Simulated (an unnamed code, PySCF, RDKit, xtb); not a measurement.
**Solving SiN2H7O+, step by step**

Task: start from the formula SiN2H7O+ (charge +1), draw up candidate structures, narrow them down in stages, and characterise the one that lies lowest at 298.15 K.

The funnel: GFN2-xTB relaxations, single points with a density functional, relaxations at PBE0-D3(BJ)/def2-SVP, harmonic vibrations, and a last energy at a higher level. All values are calculated.

7 further runs of the same task are left out: 7 set aside as unsound or not needed.

**1. Candidates**

A program enumerates the bonding patterns with one Lewis structure each (two rings at most, one unusual centre or charged pair), with their diastereomers. O–O, O–halogen and N–halogen bonds and N–N–N chains are not drawn. That gives 48 candidates.

c035 N[O+]([NH3+])[SiH2-]; c037 N[NH2+][SiH-][OH2+]; c044 N[OH+][SiH-][NH3+]; c049 [NH3+]O[SiH-][NH3+]; c071 N[SiH2]O[NH3+]; c074 [NH3+][SiH2][NH2+][O-]; c112 NN([OH2+])[SiH3]; c113 N[NH2+][OH+][SiH2-]; c119 N[NH2+]O[SiH3]; c122 NO[SiH2][NH3+]; c155 O[NH2+]N[SiH3]; c172 [NH3+]ON[SiH3]; c187 [NH3+]N[OH+][SiH2-]; c188 [OH2+]N[NH2+][SiH2-]; c199 N[SiH-][NH2+][OH2+]; c224 N[OH+]N[SiH3]; c242 [NH3+][SiH2]NO; c265 [NH3+]N[SiH2]O; c290 [NH3+]NO[SiH3]; c325 O[NH2+][NH2+][SiH2-]; c326 N[Si-]([NH3+])[OH2+]; c356 [O-][NH2+][NH2+][SiH3]; c435 [NH3+][N@H+]([O-])[SiH3]; c450 N[OH+][SiH2]N; c453 [NH3+]N[SiH-][OH2+]; c512 N[SiH2][NH2+]O; c517 N[OH+][NH2+][SiH2-]; c521 [NH3+][N@H+](O)[SiH2-]; c525 N[N@H+]([OH2+])[SiH2-]; c545 [NH3+][NH2+][SiH-]O; c587 [NH3+]O[NH2+][SiH2-]; c588 [NH3+][SiH-]([NH3+])=O; c603 NN[SiH2][OH2+]; c668 NN[OH+][SiH3]; c674 ON[NH2+][SiH3]; c679 N[SiH-][OH+][NH3+]; c697 N[O+](N)[SiH3]; c769 N[N@H+](O)[SiH3]; c773 N[SiH2]N[OH2+]; c832 [OH2+]NN[SiH3]; and 8 more.

Candidates are built by distance geometry, with a force field where one applies, in up to four conformers (letters a to d).

**2. Search with GFN2-xTB**

All 76 starts are relaxed the same way. One of them, c512a (enumerated, embedded by distance geometry and MMFF94), in full:

File start.xyz:

```xyz
11
c512a
N     -1.340905    -0.783435    -0.769701
N      1.183085    -0.293471    -0.945577
O      0.633522     0.580415    -1.990994
Si     0.128070    -1.581250    -0.535627
H     -1.820245    -0.713245     0.118648
H     -1.935208    -1.341361    -1.334376
H      0.324516    -1.936251     0.863800
H      0.252647    -2.637767    -1.578876
H      2.111005    -0.693858    -1.254246
H      1.340058     0.261665    -0.084225
H     -0.288049     0.638670    -1.732917
```

Command:

```bash
$ xtb start.xyz --gfn 2 --opt --chrg 1
```

Standard output, cut to the lines that bear on the results:

```text
* xtb version 6.7.1
[...]
          :  # basis functions                  29          :
[...]
          :  # electrons                        26          :
[...]
          :  Hamiltonian                  GFN2-xTB          :
[...]
          :  net charge                          1          :
          :  unpaired electrons                  0          :
[...]
   *** convergence criteria satisfied after 12 iterations ***
[...]
   *** GEOMETRY OPTIMIZATION CONVERGED AFTER 26 ITERATIONS ***
[...]
   *** convergence criteria satisfied after 3 iterations ***
[...]
         ::                     SUMMARY                     ::
         :::::::::::::::::::::::::::::::::::::::::::::::::::::
         :: total energy             -14.759190898201 Eh    ::
         :: gradient norm              0.000527092255 Eh/a0 ::
         :: HOMO-LUMO gap              5.428048207568 eV    ::
         ::.................................................::
         :: SCC energy               -14.888153902672 Eh    ::
         :: -> isotropic ES            0.125123224583 Eh    ::
         :: -> anisotropic ES         -0.002970267985 Eh    ::
         :: -> anisotropic XC         -0.001978632316 Eh    ::
         :: -> dispersion             -0.004509911023 Eh    ::
         :: repulsion energy           0.128963004471 Eh    ::
         :: add. restraining           0.000000000000 Eh    ::
         :: total charge               1.000000000000 e     ::
         :::::::::::::::::::::::::::::::::::::::::::::::::::::
[...]
        13        2.0000           -0.5971482             -16.2492 (HOMO)
        14                         -0.3976711             -10.8212 (LUMO)
[...]
          | TOTAL ENERGY              -14.759190898201 Eh   |
          | GRADIENT NORM               0.000527092255 Eh/α |
          | HOMO-LUMO GAP               5.428048207568 eV   |
           -------------------------------------------------
[...]
```

**3. What the search left**

76 of the 76 relaxations converged; 21 ended on a minimum already found. 55 distinct structures remain, the lowest 22 here:

| label | start | SMILES after | spin | energy (kcal/mol) | note |
| --- | --- | --- | --- | --- | --- |
| c679a | drawn | N[Si@H]([NH3+])O | singlet | 0.0 | bonds changed |
| c049a | drawn | [NH3][SiH]([NH3])[O] ‡ | singlet | 12.1 | bonds changed |
| c945a | drawn | N[SiH](N)[OH2+] | singlet | 22.0 |  |
| c881a | drawn | [NH3][Si]([NH3])[OH] ‡ | singlet | 38.9 |  |
| c957a | drawn | N[NH2+][SiH2]O | singlet | 41.9 |  |
| c957b | drawn | N[NH2+][SiH2]O | singlet | 41.9 |  |
| c957c | drawn | N[NH2+][SiH2]O | singlet | 42.0 |  |
| c113a | drawn | N[NH2+][SiH2]O | singlet | 43.2 | bonds changed |
| c453b | drawn | [NH3+]N[SiH2]O | singlet | 44.2 | bonds changed |
| c913b | drawn | [NH][SiH][NH3].[OH2] ‡ | singlet | 44.9 | loosely bound |
| c265a | drawn | [NH3+]N[SiH2]O | singlet | 47.5 |  |
| c187a | drawn | N[NH3+].O=[SiH2] | singlet | 47.9 | fell apart |
| c326a | drawn | [NH2][Si][NH3].[OH2] ‡ | singlet | 54.2 | fell apart |
| c035a | drawn | NO[SiH2][NH3+] | singlet | 58.6 | bonds changed |
| c525a | drawn | NN[SiH2][OH2+] | singlet | 64.9 | bonds changed |
| c521a | drawn | [NH3+][SiH2]NO | singlet | 71.3 | bonds changed |
| c242a | drawn | [NH3+][SiH2]NO | singlet | 71.4 |  |
| c512a | drawn | N[SiH2][NH2+]O | singlet | 75.2 |  |
| c325a | drawn | N[SiH2][NH2+]O | singlet | 75.5 | bonds changed |
| c587a | drawn | N1O[SiH2]1.[NH4+] | singlet | 76.4 | fell apart |
| c512b | drawn | N[SiH2][NH2+]O | singlet | 76.4 |  |
| c188c | drawn | N1[NH2+][SiH2]1.O | singlet | 78.3 | fell apart |

‡ marks the bonded skeleton alone, with all bonds drawn single: no Lewis structure was assigned that passes a check against the bond lengths.

**4. Single points on the low minima**

A choice of the minima (the low ones first, few conformers of a pattern, up to a cap) and the lowest that fell apart get a single point at r2SCAN-D4/def2-SVP on the tight-binding geometry, and one at HF/STO-3G for comparison. The lowest singlets are also tried as triplets at the same geometry (label ending in t). The first, c679a:

File input.yaml:

```yaml
crystal:
  periodic: [false, false, false]
  atoms:
    - {symbol: N, position_ang: [-1.498099, -0.898851, -2.211606]}
    - {symbol: N, position_ang: [-0.845278, -2.931465, -0.378076]}
    - {symbol: O, position_ang: [0.605297, -0.808943, -0.427826]}
    - {symbol: Si, position_ang: [-0.109972, -1.644059, -1.586391]}
    - {symbol: H, position_ang: [-2.026998, -1.286652, -2.976449]}
    - {symbol: H, position_ang: [-1.614281, 0.102837, -2.185881]}
    - {symbol: H, position_ang: [0.744305, -2.451121, -2.427130]}
    - {symbol: H, position_ang: [1.167344, -0.043579, -0.512675]}
    - {symbol: H, position_ang: [-1.317571, -2.430958, 0.376504]}
    - {symbol: H, position_ang: [-1.523903, -3.549453, -0.818962]}
    - {symbol: H, position_ang: [-0.116773, -3.504691, 0.046631]}
basis:
  gaussian: {orbitals: def2-SVP}
total_charge: 1
scf: {lower_state_search: "off"}
hamiltonian: {xc: {name: r2SCAN}, dispersion: d4}
output: {orbitals: {seedname: orbitals}}
```

Command:

```bash
$ dft run input.yaml --threads 2 --pin off --max-ram 4350MiB --events-out events.jsonl --progress --plain --runs-dir runs
```

Standard output, cut to the lines that bear on the results:

```text
Warning: RAYON_NUM_THREADS=2 ignored (pool sized by the plan → 2); use --threads N
Functional definition: r2SCAN
  name "r2SCAN"
[...]
1089 factors; their error is unknown
[...]
mean field -13005.24813144 eV, -477.9340535565 hartree, gradient 7.3e-6 eV, S^2 0.000000; 0 other end points of the search recorded, 0 dependent functions left out
reference -13005.24814114 eV, -477.9340539131 hartree; 21, 21 occupied and 74, 74 virtual orbitals, 1089 factors
Total energy: -13005.28950066 eV, -477.9355738474 hartree
Checks for a lower state left out: stability, starts, cluster_reference, orbital_swaps, neighbouring_geometries, increment
```

It took 1.8 s on 2 threads of Arm Neoverse V2, shared host.

Relative energies in kcal/mol, each column from its lowest structure that stays in one piece:

| label | SMILES | spin | GFN2-xTB | HF/STO-3G | r2SCAN-D4/def2-SVP |
| --- | --- | --- | --- | --- | --- |
| c679a | N[Si@H]([NH3+])O | singlet | 0.0 | 0.0 | 0.0 |
| c945a | N[SiH](N)[OH2+] | singlet | 22.0 | 11.9 | 21.2 |
| c881a | [NH3][Si]([NH3])[OH] ‡ | singlet | 38.9 | 3.4 | 21.4 |
| c049a | [NH3][SiH]([NH3])[O] ‡ | singlet | 12.1 | 62.5 | 31.8 |
| c187a | N[NH3+].O=[SiH2] | singlet | 47.9 | 109.2 | 92.2 |
| c881at | [NH3][Si]([NH3])[OH] ‡ | triplet | – | – | 108.5 |
| c679at | N[Si@H]([NH3+])O | triplet | – | – | 155.4 |
| c945at | N[SiH](N)[OH2+] | triplet | – | – | 164.9 |

‡ marks the bonded skeleton alone, with all bonds drawn single: no Lewis structure was assigned that passes a check against the bond lengths.

**5. Patterns that tight binding lost**

Some ordinary bonding patterns rearranged or fell apart under GFN2-xTB. Their starts are relaxed at r2SCAN-D4/def2-SVP instead (label ending in r). The first, c071ar:

File input.yaml:

```yaml
basis:
  gaussian: {orbitals: def2-SVP}
crystal:
  periodic: [false, false, false]
  atoms:
    - {symbol: N, position_ang: [-1.598414, -1.230855, -1.743187]}
    - {symbol: "N", position_ang: [-0.080565, -3.295490, -1.083058]}
    - {symbol: O, position_ang: [0.547027, -2.129046, -0.454687]}
    - {symbol: Si, position_ang: [-0.242575, -0.674606, -0.835300]}
    - {symbol: H, position_ang: [-2.427425, -0.897256, -1.289094]}
    - {symbol: H, position_ang: [-1.552596, -0.737866, -2.661993]}
    - {symbol: H, position_ang: [0.577554, 0.179816, -1.697563]}
    - {symbol: H, position_ang: [-0.812488, -0.092179, 0.428174]}
    - {symbol: H, position_ang: [0.535931, -3.730876, -1.713574]}
    - {symbol: H, position_ang: [-0.954801, -2.964461, -1.614488]}
    - {symbol: H, position_ang: [-0.415029, -3.952105, -0.323288]}
total_charge: 1
scf: {lower_state_search: off}
relax: {f_tol: 0.01}
hamiltonian: {xc: r2scan, dispersion: d4}
output: {orbitals: {seedname: orbitals}}
```

Command:

```bash
$ dft run input.yaml --threads 2 --pin off --max-ram 4350MiB --events-out events.jsonl --progress --plain --runs-dir runs
```

Standard output, cut to the lines that bear on the results:

```text
Warning: RAYON_NUM_THREADS=2 ignored (pool sized by the plan → 2); use --threads N
[...]
[... 2 set-up lines as earlier in the session ...]
[...]
1089 factors; their error is unknown
[...]
mean field -13001.64276142 eV, -477.8015586524 hartree, gradient 4.0e-6 eV, S^2 0.000000; 0 other end points of the search recorded, 0 dependent functions left out
[...]
reference -13001.64277089 eV, -477.8015590002 hartree; 21, 21 occupied and 74, 74 virtual orbitals, 1089 factors
[...]
Atom 7 at    -0.590822     0.029451     0.481582 Å, force    -0.002268     0.001368    -0.000554 eV/Å
Atom 8 at     0.626156    -3.633443    -1.693369 Å, force    -0.002664     0.000006     0.001090 eV/Å
Atom 9 at    -0.933935    -2.843099    -1.639212 Å, force     0.000762    -0.001222    -0.001057 eV/Å
Atom 10 at    -0.415127    -3.990005    -0.428668 Å, force     0.000997     0.000727    -0.001490 eV/Å
Dipole moment:    -0.307780    -0.704334    -0.409726 e Å
Checks for a lower state left out: stability, starts, cluster_reference, orbital_swaps, neighbouring_geometries, increment
```

It took 26 s on 2 threads of Arm Neoverse V2, shared host.

Energies at r2SCAN-D4/def2-SVP after that relaxation, from the lowest structure of the screen (which was not relaxed at this level):

| label | SMILES | spin | energy (kcal/mol) |
| --- | --- | --- | --- |
| c071ar | N[SiH2]O[NH3+] | singlet | 71.4 |

**6. Third filter: density-functional geometries**

3 candidates are relaxed at PBE0-D3(BJ)/def2-SVP (chosen among the lowest in one piece). The first, c679a:

File input.yaml:

```yaml
crystal:
  periodic: [false, false, false]
  atoms:
    - symbol: N
      position_ang: [-1.498099, -0.898851, -2.211606]
    - symbol: N
      position_ang: [-0.845278, -2.931465, -0.378076]
    - symbol: O
      position_ang: [0.605297, -0.808943, -0.427826]
    - symbol: Si
      position_ang: [-0.109972, -1.644059, -1.586391]
    - symbol: H
      position_ang: [-2.026998, -1.286652, -2.976449]
    - symbol: H
      position_ang: [-1.614281, 0.102837, -2.185881]
    - symbol: H
      position_ang: [0.744305, -2.451121, -2.427130]
    - symbol: H
      position_ang: [1.167344, -0.043579, -0.512675]
    - symbol: H
      position_ang: [-1.317571, -2.430958, 0.376504]
    - symbol: H
      position_ang: [-1.523903, -3.549453, -0.818962]
    - symbol: H
      position_ang: [-0.116773, -3.504691, 0.046631]
basis:
  gaussian: {orbitals: def2-SVP}
total_charge: 1
hamiltonian: {xc: pbe0, dispersion: d3bj}
scf: {lower_state_search: "off"}
relax: {f_tol: 0.003}
```

Command:

```bash
$ dft run input.yaml --threads 2 --pin off --max-ram 4350MiB --events-out events.jsonl --progress --plain --runs-dir runs
```

Standard output, cut to the lines that bear on the results:

```text
Warning: RAYON_NUM_THREADS=2 ignored (pool sized by the plan → 2); use --threads N
[...]
Functional definition: PBE0
  name "PBE0"
[...]
1005 factors; integrals over basis functions are off by at most 2.7e-4 eV
[...]
mean field -12999.71719489 eV, -477.7307953876 hartree, gradient 1.7e-6 eV, S^2 0.000000; 0 other end points of the search recorded, 0 dependent functions left out
[...]
Atom 7 at     1.196875    -0.051437    -0.595764 Å, force     0.000876     0.000919    -0.000493 eV/Å
Atom 8 at    -1.275025    -2.427415     0.478601 Å, force     0.000254    -0.000126    -0.000118 eV/Å
Atom 9 at    -1.550792    -3.537664    -0.718175 Å, force     0.000068     0.000482     0.000604 eV/Å
Atom 10 at    -0.097377    -3.502173     0.077964 Å, force    -0.000534     0.000126    -0.000468 eV/Å
Dipole moment:    -0.334876    -0.443288     0.184631 e Å
Checks for a lower state left out: stability, starts, cluster_reference, orbital_swaps, neighbouring_geometries, increment
```

Wall time 23 s (2 threads of Arm Neoverse V2, shared host).

Energy change by step (eV): 0.0000, -0.0673, -0.0845, -0.0724, -0.1403, -0.1375, -0.1546, -0.1616, -0.1652, -0.1663, -0.1664, -0.1665, -0.1665, -0.1665.

After the run. Bond lengths: N1–Si4 1.677 Å, N2–Si4 1.913 Å, O3–Si4 1.631 Å, N1–H5 1.015 Å, N1–H6 1.015 Å, Si4–H7 1.474 Å, O3–H8 0.964 Å, N2–H9 1.028 Å, N2–H10 1.026 Å, N2–H11 1.028 Å. Some angles: N1–Si4–N2 108.5°, N1–Si4–O3 117.8°, N2–Si4–O3 92.6°, N1–Si4–H7 112.4°, N2–Si4–H7 102.0°, O3–Si4–H7 119.3°, Si4–N1–H5 122.2°, Si4–N1–H6 124.6°, Si4–N2–H9 110.3°, Si4–N2–H10 113.3°.

**7. Ranking at PBE0-D3(BJ)/def2-SVP**

| label | spin | r2SCAN-D4/def2-SVP (kcal/mol) | PBE0-D3(BJ)/def2-SVP, relaxed (kcal/mol) | time |
| --- | --- | --- | --- | --- |
| c679a | singlet | 0.0 | 0.0 | 23 s |
| c881a | singlet | 21.4 | 20.5 | 14 s |
| c945a | singlet | 21.2 | 21.9 | 19 s |

c679a: Bond lengths: N1–Si4 1.677 Å, N2–Si4 1.913 Å, O3–Si4 1.631 Å, N1–H5 1.015 Å, N1–H6 1.015 Å, Si4–H7 1.474 Å, O3–H8 0.964 Å, N2–H9 1.028 Å, N2–H10 1.026 Å, N2–H11 1.028 Å. Some angles: N1–Si4–N2 108.5°, N1–Si4–O3 117.8°, N2–Si4–O3 92.6°, N1–Si4–H7 112.4°, N2–Si4–H7 102.0°, O3–Si4–H7 119.3°, Si4–N1–H5 122.2°, Si4–N1–H6 124.6°, Si4–N2–H9 110.3°, Si4–N2–H10 113.3°.

c881a: Bond lengths: N1–Si4 2.042 Å, N2–Si4 2.042 Å, O3–Si4 1.680 Å, N1–H5 1.026 Å, N1–H6 1.027 Å, N1–H7 1.025 Å, N2–H8 1.026 Å, N2–H9 1.027 Å, N2–H10 1.025 Å, O3–H11 0.964 Å. Some angles: N1–Si4–N2 88.1°, N1–Si4–O3 89.2°, N2–Si4–O3 89.2°, Si4–N1–H5 106.6°, Si4–N1–H6 111.3°, Si4–N1–H7 117.9°, Si4–N2–H8 106.6°, Si4–N2–H9 111.3°, Si4–N2–H10 118.0°, Si4–O3–H11 118.0°.

c945a: Bond lengths: N1–Si4 1.673 Å, N2–Si4 1.684 Å, O3–Si4 1.906 Å, N1–H5 1.015 Å, N1–H6 1.015 Å, Si4–H7 1.472 Å, N2–H8 1.016 Å, N2–H9 1.016 Å, O3–H10 0.972 Å, O3–H11 0.973 Å. Some angles: N1–Si4–N2 114.4°, N1–Si4–O3 110.1°, N2–Si4–O3 95.0°, N1–Si4–H7 112.8°, N2–Si4–H7 124.5°, O3–Si4–H7 94.7°, Si4–N1–H5 122.2°, Si4–N1–H6 125.1°, Si4–N2–H8 120.3°, Si4–N2–H9 123.1°.

**8. Harmonic analysis of the finalists**

The lowest few in one piece go on as finalists. Harmonic vibrations at PBE0-D3(BJ)/def2-SVP test each finalist and give the zero-point energy and the thermal terms. The first, c679a:

File input.yaml:

```yaml
crystal:
  periodic: [false, false, false]
  atoms:
    - {symbol: N, position_ang: [-1.440368, -0.882120, -2.323096]}
    - {symbol: "N", position_ang: [-0.841935, -2.913983, -0.316472]}
    - {symbol: O, position_ang: [0.650234, -0.824418, -0.413687]}
    - {symbol: Si, position_ang: [-0.150242, -1.646714, -1.572052]}
    - {symbol: H, position_ang: [-1.668242, -1.039835, -3.299977]}
    - {symbol: H, position_ang: [-1.964632, -0.109722, -1.923608]}
    - {symbol: H, position_ang: [0.605575, -2.511452, -2.495594]}
    - {symbol: H, position_ang: [1.196875, -0.051437, -0.595764]}
    - {symbol: H, position_ang: [-1.275025, -2.427415, 0.478601]}
    - {symbol: H, position_ang: [-1.550792, -3.537664, -0.718175]}
    - {symbol: H, position_ang: [-0.097377, -3.502173, 0.077964]}
basis:
  gaussian:
    orbitals: def2-SVP
total_charge: 1
hamiltonian:
  xc: pbe0
  dispersion: d3bj
scf:
  lower_state_search: "off"
phonons: {}
```

Command:

```bash
$ dft run input.yaml --threads 2 --pin off --max-ram 4350MiB --events-out events.jsonl --progress --plain --runs-dir runs
```

Standard output, cut to the lines that bear on the results:

```text
Warning: RAYON_NUM_THREADS=2 ignored (pool sized by the plan → 2); use --threads N
[... 2 set-up lines as earlier in the session ...]
[...]
1007 factors; integrals over basis functions are off by at most 2.6e-4 eV
[...]
mean field -12999.88553716 eV, -477.7369818518 hartree, gradient 1.7e-6 eV, S^2 0.000000; 0 other end points of the search recorded, 0 dependent functions left out
[...]
Atom 10 at    -0.097377    -3.502173     0.077964 Å, force    -0.000520     0.000096    -0.000469 eV/Å
Dipole moment:    -0.334875    -0.443287     0.184631 e Å
Vibrations: 70.02 199.38 250.24 290.49 314.92 390.39 466.41 562.85 681.90 715.90 770.79 804.85 852.41 904.28 934.34 1047.83 1367.30 1536.11 1600.45 1611.57 2348.50 3440.16 3540.17 3558.64 3604.72 3701.95 3911.89 cm⁻¹, zero-point energy 2.447353 eV
Checks for a lower state left out: stability, starts, cluster_reference, orbital_swaps, neighbouring_geometries, increment
```

Run time: 87 s. Hardware: 2 threads of Arm Neoverse V2, shared host.

**9. Thermal terms of the finalists**

At 298.15 K and 1 atm, ideal gas, rigid rotor and harmonic oscillator:

| label | SMILES | spin | point group | lowest mode (cm⁻¹) | zero-point (kcal/mol) | G − E (kcal/mol) |
| --- | --- | --- | --- | --- | --- | --- |
| c679a | N[Si@H]([NH3+])O | singlet | C1 | 70 | 56.4 | 37.4 |
| c881a | [NH3][Si]([NH3])[OH] ‡ | singlet | Cs | 104 | 58.2 | 39.2 |
| c945a | N[SiH](N)[OH2+] | singlet | C1 | 140 | 55.1 | 36.2 |

Chiral structures get −RT ln 2 for their mirror image.

‡ marks the bonded skeleton alone, with all bonds drawn single: no Lewis structure was assigned that passes a check against the bond lengths.

**10. The final energy**

Each finalist gets a single point at CCSD(T)/def2-SVP + MP2/def2-TZVPP - MP2/def2-SVP.

c679a, CCSD(T)/def2-SVP:

File input.yaml:

```yaml
crystal:
  periodic: [false, false, false]
  atoms:
    - symbol: "N"
      position_ang: [-1.440368, -0.882120, -2.323096]
    - symbol: N
      position_ang: [-0.841935, -2.913983, -0.316472]
    - symbol: O
      position_ang: [0.650234, -0.824418, -0.413687]
    - symbol: Si
      position_ang: [-0.150242, -1.646714, -1.572052]
    - symbol: H
      position_ang: [-1.668242, -1.039835, -3.299977]
    - symbol: H
      position_ang: [-1.964632, -0.109722, -1.923608]
    - symbol: H
      position_ang: [0.605575, -2.511452, -2.495594]
    - symbol: H
      position_ang: [1.196875, -0.051437, -0.595764]
    - symbol: H
      position_ang: [-1.275025, -2.427415, 0.478601]
    - symbol: H
      position_ang: [-1.550792, -3.537664, -0.718175]
    - symbol: H
      position_ang: [-0.097377, -3.502173, 0.077964]
basis:
  gaussian:
    orbitals: def2-SVP
total_charge: 1
magnetization:
  spin_polarized: false
  initial_magnetization: 0
correlation:
  method: ccsd_t
  frozen_orbitals: {H: 0, "N": 1, O: 1, Si: 5}
```

Command:

```bash
$ dft run input.yaml --threads 2 --pin off --max-ram 4350MiB --events-out events.jsonl --progress --plain --runs-dir runs
```

Standard output, cut to the lines that bear on the results:

```text
Warning: RAYON_NUM_THREADS=2 ignored (pool sized by the plan → 2); use --threads N
Functional definition: HF
  name "HF"
[...]
944 factors; integrals over basis functions are off by at most 1.2e-3 eV
[...]
mean field -12964.40749240 eV, -476.4331877548 hartree, gradient 1.2e-6 eV, S^2 0.000000; 0 other end points of the search recorded, 0 dependent functions left out
8 core orbitals not correlated: weight in the atoms' cores, before any rotation towards them, 1.000 or more for the frozen orbitals, at most 0.000 for the correlated occupied ones
reference -12964.40749240 eV, -476.4331877548 hartree; 13, 13 occupied and 74, 74 virtual orbitals, 944 factors
second order -17.11473585 eV of doubles, -0.00000000 eV of singles
cycle   1  -17.69189708 eV  change   -5.8e-1 eV  update   8.2e-2
[...]
cycle   9  -18.17554107 eV  change    2.3e-6 eV  update   1.2e-5
perturbative correction -0.40964610 eV, -0.0150542165 hartree
Total energy: -12982.99267957 eV, -477.1161807856 hartree
```

Run time: 5.4 s. Hardware: 2 threads of Arm Neoverse V2, shared host.

[end of part 1 of 2]
